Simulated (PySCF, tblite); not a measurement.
# C₃H₃F₃O: changes of charge, electronic excitations, EPR parameters, part 3 of 3

tblite 0.8.0 and PySCF 2.14.0. Atoms count from 0. Earlier steps stand in the parts before.

## 14. Single point (C₃H₃F₃O): wB97X-D3(BJ)/ma-def2-TZVP in dichloromethane

Geometry: PBE0-D3(BJ)/def2-SVP.

What the job is given:

```
{"job": {"kind": "sp", "xc": "wB97X", "basis": "ma-def2-TZVP", "d3": "d3bj", "grid": 2, "solvent": "dichloromethane"}, "charge": 0, "multiplicity": 1}
C      1.229105     0.155750    -0.445921
C      0.186587     0.170992     0.628021
O      0.373081     0.447121     1.779378
C     -1.236872    -0.212874     0.161411
F     -1.226597    -1.448849    -0.348775
F     -2.106945    -0.169957     1.149336
F     -1.639127     0.622592    -0.801760
H      2.196953     0.447790    -0.022168
H      1.294136    -0.850504    -0.888013
H      0.942789     0.843594    -1.256289
```

The program printed:

```text
final grid: 95760 points
cycle   1  E = -491.1782393442  dE = -5.910e-04  |g| = 2.940e-02  |ddm| = 2.133e-01
cycle   2  E = -491.1782034920  dE =  3.585e-05  |g| = 3.621e-02  |ddm| = 6.130e-02
cycle   3  E = -491.1784204232  dE = -2.169e-04  |g| = 2.875e-03  |ddm| = 1.913e-02
cycle   4  E = -491.1784250223  dE = -4.599e-06  |g| = 1.025e-03  |ddm| = 1.512e-02
cycle   5  E = -491.1784253471  dE = -3.249e-07  |g| = 4.541e-04  |ddm| = 2.427e-03
cycle   6  E = -491.1784253911  dE = -4.403e-08  |g| = 1.057e-04  |ddm| = 5.629e-04
cycle   7  E = -491.1784253962  dE = -5.033e-09  |g| = 3.471e-05  |ddm| = 4.364e-04
converged SCF energy = -491.1784253962
```

Run time: 8.8 s. Hardware: 1 thread of AMD EPYC 9R45, shared host; peak memory 1.3 GiB.

## 15. Single point (C₃H₃F₃O+ (doublet), CC(=[O+])C(F)(F)F): wB97X-D3(BJ)/ma-def2-TZVP in dichloromethane

Geometry: PBE0-D3(BJ)/def2-SVP.

What the job is given:

```
{"job": {"kind": "sp", "xc": "wB97X", "basis": "ma-def2-TZVP", "d3": "d3bj", "grid": 2, "solvent": "dichloromethane"}, "charge": 1, "multiplicity": 2}
C      1.284218     0.042799    -0.431454
C      0.266355     0.162604     0.647281
O      0.341776     0.399530     1.791689
C     -1.365227    -0.112174     0.103413
F     -1.333010    -1.321805    -0.358338
F     -2.158842     0.029738     1.101571
F     -1.537762     0.777910    -0.822138
H      2.276618     0.249198    -0.008869
H      1.217820    -0.979803    -0.840749
H      1.018507     0.754276    -1.230791
```

The program printed:

```text
final grid: 95760 points
cycle   1  E = -490.8695803429  dE = -5.580e-04  |g| = 2.132e-02  |ddm| = 1.288e-01
cycle   2  E = -490.8695200550  dE =  6.029e-05  |g| = 2.731e-02  |ddm| = 3.378e-02
cycle   3  E = -490.8697656706  dE = -2.456e-04  |g| = 2.600e-03  |ddm| = 1.222e-02
cycle   4  E = -490.8697706424  dE = -4.972e-06  |g| = 1.439e-03  |ddm| = 3.586e-03
cycle   5  E = -490.8697728376  dE = -2.195e-06  |g| = 6.188e-04  |ddm| = 2.295e-03
cycle   6  E = -490.8697735884  dE = -7.507e-07  |g| = 3.468e-04  |ddm| = 1.099e-03
cycle   7  E = -490.8697739545  dE = -3.661e-07  |g| = 1.512e-04  |ddm| = 1.001e-03
cycle   8  E = -490.8697740301  dE = -7.559e-08  |g| = 6.991e-05  |ddm| = 4.496e-04
cycle   9  E = -490.8697740446  dE = -1.449e-08  |g| = 3.241e-05  |ddm| = 2.000e-04
cycle  10  E = -490.8697740470  dE = -2.390e-09  |g| = 1.552e-05  |ddm| = 8.253e-05
converged SCF energy = -490.8697740470
```

Wall time 18 s (1 thread of AMD EPYC 9R45, shared host); peak memory 1.3 GiB.

## 16. Changes of charge: wB97X-D3(BJ)/ma-def2-TZVP

This step combines the energies above: geometries from PBE0-D3(BJ)/def2-SVP, zero-point and thermal terms from PBE0-D3(BJ)/def2-SVP.

What the job is given:

```
{"job": {"kind": "rx", "dirs": [1], "geom": {"xc": "PBE0", "basis": "def2-SVP", "d3": "d3bj", "grid": 1}, "hess": 1, "level": {"xc": "wB97X", "basis": "ma-def2-TZVP", "d3": "d3bj", "solvents": ["dichloromethane"]}}, "charge": 0, "multiplicity": 1}
C      1.229105     0.155750    -0.445921
C      0.186587     0.170992     0.628021
O      0.373081     0.447121     1.779378
C     -1.236872    -0.212874     0.161411
F     -1.226597    -1.448849    -0.348775
F     -2.106945    -0.169957     1.149336
F     -1.639127     0.622592    -0.801760
H      2.196953     0.447790    -0.022168
H      1.294136    -0.850504    -0.888013
H      0.942789     0.843594    -1.256289
```

Output (the driver's rows laid out field by field):

```text
ionisation and electron attachment, wB97X-D3(BJ)/ma-def2-TZVP // PBE0-D3(BJ)/def2-SVP

row 1
  change                  oxidation
  charge                  1
  multiplicity            2
  vertical_ev             10.898
  vertical_s2             0.758
  formula                 C3H3F3O
  smiles                  CC(=[O+])C(F)(F)F
  kept                    yes
  pieces                  1
  point_group             Cs
  adiabatic_electronic_ev 10.6077
  adiabatic_ev            10.5416
  free_energy_ev          10.4812
  s2                      0.759
  bonds_moved             1 3 1.546 1.742; 3 4 1.337 1.295; 3 6 1.337 1.296; 3 5 1.317 1.283
  spin_on                 2 O 0.582; 3 C 0.193; 0 C 0.109
  charge_moved            2 O 0.353; 3 C 0.103; 4 F 0.098; 6 F 0.098
  vertical_back_ev        9.8909
  relaxation_parent_ev    0.7169
  relaxation_ion_ev       0.2903
  reorganisation_ev       1.0072
  solution                solvent dichloromethane, absolute_potential_v 8.2723, solvation_parent_kj -16.46, solvation_ion_kj -229.58
```

Run time: 8.1 min. Hardware: 1 thread of AMD EPYC 9R45, shared host; peak memory 1.3 GiB.

Energy taken up on oxidation, or given off on reduction (eV; adiabatic with zero-point energy):

```
                    change            product  vertical  adiabatic  free energy  reorganisation  ⟨S²⟩
oxidation (multiplicity 2)  CC(=[O+])C(F)(F)F     10.90      10.54        10.48            1.01  0.76
```

On oxidation to multiplicity 2 charge changes most on O2 (+0.35 e), C3 (+0.10 e), F4 (+0.10 e); the spin sits on O2 (0.58), C3 (0.19), C0 (0.11); the bond C1–C3 goes from 1.546 to 1.742 Å; the absolute potential is 8.27 V in dichloromethane.

## 17. Electronic excitations: TDDFT B3LYP/def2-SVPD

Settings changed since step 16:

```diff
@@ -1,2 +1,2 @@
-{"job": {"kind": "rx", "dirs": [1], "geom": {"xc": "PBE0", "basis": "def2-SVP", "d3": "d3bj", "grid": 1}, "hess": 1, "level": {"xc": "wB97X", "basis": "ma-def2-TZVP", "d3": "d3bj", "solvents": ["dichloromethane"]}}, "charge": 0, "multiplicity": 1}
+{"job": {"kind": "uv", "xc": "B3LYP", "basis": "def2-SVPD", "nstates": 6, "ntriplets": 0}, "charge": 0, "multiplicity": 1}
 C      1.229105     0.155750    -0.445921
```

Level: TDDFT B3LYP/def2-SVPD, vertical, gas phase, core orbitals frozen in the response.

The program printed:

```text
coarse grid: 9464 points
cycle   1  E = -490.2152892555  dE =  1.167e+00  |g| = 1.150e+00  |ddm| = 4.036e+00
cycle   2  E = -489.3277033175  dE =  8.876e-01  |g| = 2.476e+00  |ddm| = 3.502e+00
cycle   3  E = -490.4465368223  dE = -1.119e+00  |g| = 2.936e-01  |ddm| = 2.685e+00
cycle   4  E = -490.4597433632  dE = -1.321e-02  |g| = 1.450e-01  |ddm| = 3.733e-01
cycle   5  E = -490.4634167510  dE = -3.673e-03  |g| = 1.976e-02  |ddm| = 1.256e-01
cycle   6  E = -490.4634991991  dE = -8.245e-05  |g| = 6.562e-03  |ddm| = 3.045e-02
cycle   7  E = -490.4635078532  dE = -8.654e-06  |g| = 1.583e-03  |ddm| = 8.520e-03
final grid: 95760 points
cycle   8  E = -490.5366461789  dE = -2.770e-05  |g| = 7.387e-03  |ddm| = 7.676e-02
cycle   9  E = -490.5366205022  dE =  2.568e-05  |g| = 1.383e-02  |ddm| = 1.819e-02
cycle  10  E = -490.5366557612  dE = -3.526e-05  |g| = 2.087e-03  |ddm| = 1.185e-02
cycle  11  E = -490.5366566042  dE = -8.430e-07  |g| = 1.767e-04  |ddm| = 2.198e-03
cycle  12  E = -490.5366566072  dE = -2.998e-09  |g| = 1.095e-04  |ddm| = 2.636e-04
cycle  13  E = -490.5366566094  dE = -2.271e-09  |g| = 1.584e-05  |ddm| = 1.276e-04
cycle  14  E = -490.5366566095  dE = -4.854e-11  |g| = 5.867e-06  |ddm| = 2.524e-05
converged SCF energy = -490.5366566095

Static polarisability (au): isotropic 42.857, principal 36.150 44.758 47.662

Singlet excitations
state   eV       nm        f      main configurations
  1   4.3042    288.1   0.00001   H->L 0.99
  2   7.5051    165.2   0.01570   H->L+1 0.98
  3   7.9364    156.2   0.00200   H-2->L 0.98
  4   8.4259    147.1   0.04111   H->L+2 0.62, H-1->L 0.27
  5   8.7367    141.9   0.14552   H-1->L 0.47, H->L+2 0.31, H-3->L 0.10
  6   8.8296    140.4   0.05842   H->L+3 0.88
```

Wall time 10 s (1 thread of AMD EPYC 9R45, shared host); peak memory 0.9 GiB.

The orbitals next to the gap, with their largest atomic shares:

```
orbital      eV                      atoms
 HOMO−3  -12.02  F5 38 %, F4 30 %, F6 30 %
 HOMO−2  -11.38  C0 25 %, F5 16 %, H7 15 %
 HOMO−1  -11.03  O2 42 %, C0 20 %, C1 18 %
   HOMO   -8.22  O2 61 %, C1 12 %, C0 10 %
   LUMO   -2.02   C1 39 %, O2 36 %, C0 7 %
 LUMO+1    0.19  C0 28 %, C1 13 %, H8 11 %
 LUMO+2    1.16  F5 16 %, C3 14 %, H7 14 %
```

With each of the 6 states as a Gaussian band of 0.4 eV half-width at 1/e, the curve within the window shown has maxima at 165 nm (ε 670), 142 nm (ε 9,000) L/(mol cm). Beyond the last state computed it falls off for lack of states. The curve at chosen wavelengths:

```tsv
nm	ε (L/mol/cm)
136	3668
144	8545
152	2125
160	612
168	598
176	177
184	17
191	1
199	0
207	0
215	0
223	0
231	0
239	0
247	0
255	0
263	0
271	0
279	0
286	0
294	0
302	0
310	0
318	0
326	0
334	0
```

Ground-state properties from the same run:

```
           property  computed
  dipole moment (D)      2.75
polarisability (Å³)      6.35
 HOMO–LUMO gap (eV)      6.20
      −ε(HOMO) (eV)      8.22
```

## 18. EPR parameters (C3H3F3O+ (doublet), CC(=[O+])C(F)(F)F): UKS B3LYP, pcH-1 on C F H O

What the job is given:

```
{"job": {"kind": "epr", "basis": "pcH-1"}, "charge": 1, "multiplicity": 2}
C      1.284218     0.042799    -0.431454
C      0.266355     0.162604     0.647281
O      0.341776     0.399530     1.791689
C     -1.365227    -0.112174     0.103413
F     -1.333010    -1.321805    -0.358338
F     -2.158842     0.029738     1.101571
F     -1.537762     0.777910    -0.822138
H      2.276618     0.249198    -0.008869
H      1.217820    -0.979803    -0.840749
H      1.018507     0.754276    -1.230791
```

Level: UKS B3LYP, pcH-1 on C F H O, non-relativistic, mean-field spin-orbit, GIAO.

The program printed:

```text
UKS, coarse grid
  cycle   1  E = -490.21676135  |g| = 8.86e-01
  cycle   2  E = -488.94170309  |g| = 2.10e+00
  cycle   3  E = -490.47300658  |g| = 3.27e-01
  cycle   4  E = -490.50326563  |g| = 1.77e-01
  cycle   5  E = -490.51380505  |g| = 3.26e-02
  cycle   6  E = -490.51422673  |g| = 1.61e-02
  cycle   7  E = -490.51437271  |g| = 4.78e-03
  cycle   8  E = -490.51439561  |g| = 1.59e-03
  cycle   9  E = -490.51439820  |g| = 7.27e-04
UKS, final grid
  cycle   1  E = -490.51438852  |g| = 1.03e-03
  cycle   2  E = -490.51438808  |g| = 1.70e-03
  cycle   3  E = -490.51438890  |g| = 2.13e-04
  cycle   4  E = -490.51438892  |g| = 1.19e-04
  cycle   5  E = -490.51438894  |g| = 5.57e-05
  cycle   6  E = -490.51438894  |g| = 1.30e-05
E = -490.51438894 Eh   <S^2> = 0.7565 (exact 0.7500)
g shifts (ppm)      1          2          3
  rmc          -326       -326       -326
  gc             17         73         60
  oz_so        -318       2319       7552
  total        -628       2066       7287
hyperfine (MHz)  atom isotope    a_iso     a_fc   dipolar eigenvalues
    0   13C      35.16      35.16    -13.88    -13.36     27.25
    1   13C     -80.11     -80.11    -19.37      0.31     19.06
    2   17O     -31.95     -31.95   -172.14     78.33     93.81
    3   13C     161.21     161.21    -24.53    -24.33     48.85
    4   19F      95.08      95.08   -142.56   -138.58    281.13
    5   19F      27.11      27.11    -80.24    -78.48    158.72
    6   19F      94.83      94.83   -142.44   -138.49    280.93
    7    1H      12.46      12.46     -7.73      1.55      6.18
    8    1H      -9.75      -9.75     -6.46     -0.77      7.23
    9    1H      -9.99      -9.99     -6.53     -0.72      7.25
```

Wall time 18 s (1 thread of AMD EPYC 9R45, shared host); peak memory 0.9 GiB.

Principal g values 2.00169, 2.00438, 2.00961; g(iso) = 2.00523, against 2.00232 for a free electron.

Hyperfine couplings; where a row names several nuclei, a(iso) is their mean (it holds for fast rotation or exchange) and the dipolar term the largest among them:

```
    nuclei  isotope  a(iso) (MHz)  a(iso) (G, at g = 2.0023)  largest dipolar term (MHz)
        C3      13C         161.2                       57.5                        48.9
        C1      13C         -80.1                      -28.6                       -19.4
F4, F5, F6      19F          72.3                       25.8                       281.1
        C0      13C          35.2                       12.5                        27.2
        O2      17O         -31.9                      -11.4                      -172.1
H7, H8, H9       1H          -2.4                       -0.9                        -7.7
```

Mulliken spin populations:

```
atom  value (e)
  C0       0.11
  C1      -0.03
  O2       0.56
  C3       0.21
  F4       0.06
  F5       0.03
  F6       0.06
  H7       0.01
  H8       0.00
  H9       0.00
```

In first order the couplings over 0.8 MHz of 19F, 1H give 16 distinct lines over 80.0 G, if the averaged nuclei exchange fast.

## 19. Spectra of the species

What the job is given:

```
{"job": {"kind": "rx", "dirs": [1], "geom": {"xc": "PBE0", "basis": "def2-SVP", "d3": "d3bj", "grid": 1}, "hess": 1, "level": {"xc": "wB97X", "basis": "ma-def2-TZVP", "d3": "d3bj", "solvents": ["dichloromethane"]}, "spectra": true}, "charge": 0, "multiplicity": 1}
C      1.229105     0.155750    -0.445921
C      0.186587     0.170992     0.628021
O      0.373081     0.447121     1.779378
C     -1.236872    -0.212874     0.161411
F     -1.226597    -1.448849    -0.348775
F     -2.106945    -0.169957     1.149336
F     -1.639127     0.622592    -0.801760
H      2.196953     0.447790    -0.022168
H      1.294136    -0.850504    -0.888013
H      0.942789     0.843594    -1.256289
```

The program printed:

```text
uv CC(=O)C(F)(F)F +0: TDDFT B3LYP/def2-SVPD, vertical, gas phase, core orbitals frozen in the response
epr CC(=[O+])C(F)(F)F +1: UKS B3LYP, pcH-1 on C F H O, non-relativistic, mean-field spin-orbit, GIAO
```

Run time: 28 s. Hardware: 1 thread of AMD EPYC 9R45, shared host; peak memory 0.9 GiB.

This step only lists the spectra that were run on the species above.

## 20. Summary of results

What follows sums up all 3 parts.

```
                                     quantity                                  value
    strongest single infrared mode (GFN2-xTB)                  1823 cm⁻¹, 311 km/mol
                 zero-point energy (GFN2-xTB)                          36.7 kcal/mol
                                  point group                                     Cs
         rotational constants (main isotopes)                   3.68, 2.48, 2.03 GHz
ionisation energy (wB97X-D3(BJ)/ma-def2-TZVP)  vertical 10.90 eV, adiabatic 10.54 eV
             lowest singlet (B3LYP/def2-SVPD)            4.30 eV (288 nm), f = 0.000
     brightest single state of those computed            state 5, 8.74 eV, f = 0.146
```

**Reading.** All 24 modes are real, so the xTB geometry is a minimum. The strongest single mode, at 1823 cm⁻¹, moves mainly C1 and O2. Unscaled tight-binding wavenumbers are off by several per cent, some by more. Its intensities can rank the bands wrongly. Over 10 steps the energy fell by 0.035 eV; of the close pairs, C1–C3 changed most, 1.564 to 1.546 Å (PBE0/def2-SVP). At wB97X-D3(BJ)/ma-def2-TZVP, relaxation with the zero-point term after oxidation moves the energy taken up from 10.90 eV (vertical) to 10.54 eV (adiabatic, with zero-point energy). The lowest singlet, at 4.30 eV, is HOMO→LUMO 0.99 and is dark; of the 6 states computed, the strongest absorption comes from state 5 at 8.74 eV (the last state computed is bright too, and its partners may lie past the list). States above −ε(HOMO) lie where TDDFT describes them poorly and they hang on the basis; the brightest is among them.
